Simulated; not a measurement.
# Ge2Br: properties of a relaxed candidate

Method: DFT PBE, scalar-relativistic, plane waves, PAW.

## (1) The starting structure

The structure is hexagonal, space group P-6m2 (No. 187). The conventional cell has a = 3.253 Å, b = 3.253 Å, c = 13.234 Å, α = 90.00°, β = 90.00°, γ = 120.00°. Around Ge (site symmetry 3m) lie 3 Br at 2.95 Å and 6 Ge at 3.25 Å. Around Br (site symmetry -6m2) lie 6 Ge at 2.95 Å.

Coordinates:

```
Ge Br
1.0
     3.25347    0.00000    0.00000
    -1.62673    2.81759    0.00000
     0.00000    0.00000   13.23444
Ge Br
2 1
Direct
  0.33333 0.66667 0.82789
  0.33333 0.66667 0.17211
  0.00000 0.00000 0.00000
```

The cell was relaxed beforehand at this level, starting from a generated guess, and another structure or a mixture of phases may lie lower. At a tolerance of 0.05 Å it has space group P-6m2 (No. 187); it has 40.44 Å³/atom, an uncorrected energy of +0.51 eV/atom over the elements.

## (2) Static run: bands, density of states and charges

Contents of input.yaml:

```yaml
crystal:
  lattice:
    - [3.2534670327, 0.0, 0.0]
    - [-1.6267335164, 2.8175851007, 0.0]
    - [0.0, 0.0, 13.2344437072]
  atoms:
    - { symbol: Ge, position: [0.3333333333, 0.6666666667, 0.8278857412] }
    - { symbol: Ge, position: [0.3333333333, 0.6666666667, 0.1721142588] }
    - { symbol: Br, position: [0.0, 0.0, 0.0] }
basis:
  ecutwfc: 420
kpoints:
  mp_grid: { grid: [18, 18, 4] }
  band_path:
    path:
      - [[0.0, 0.0, 0.0], [0.5, 0.0, 0.0], [0.33333333, 0.33333333, 0.0], [0.0, 0.0, 0.0], [0.0, 0.0, 0.5], [0.5, 0.0, 0.5], [0.33333333, 0.33333333, 0.5], [0.0, 0.0, 0.5]]
      - [[0.5, 0.0, 0.5], [0.5, 0.0, 0.0]]
      - [[0.33333333, 0.33333333, 0.5], [0.33333333, 0.33333333, 0.0]]
    npoints: 14
hamiltonian:
  xc: pbe
scf:
  occupations: { method: gaussian, width: 0.1 }
  n_extra_bands: 7
output:
  forces: true
  stress: true
  eigenvalues: true
  populations: true
  dos: { projected: true, de: 0.02, nscf_kmesh: { grid: [22, 22, 5] } }
  bader: true
```

On the command line:

```sh
dft run input.yaml --threads 1 --pin off --max-ram 2048MiB --backend cpu --events-out ev --progress --plain --runs-dir out
```

**Question.** How long does this run take on 1 thread of Arm Neoverse V2, shared host, and how much memory does it need?

About 72 s, with a peak of 0.59 GiB.
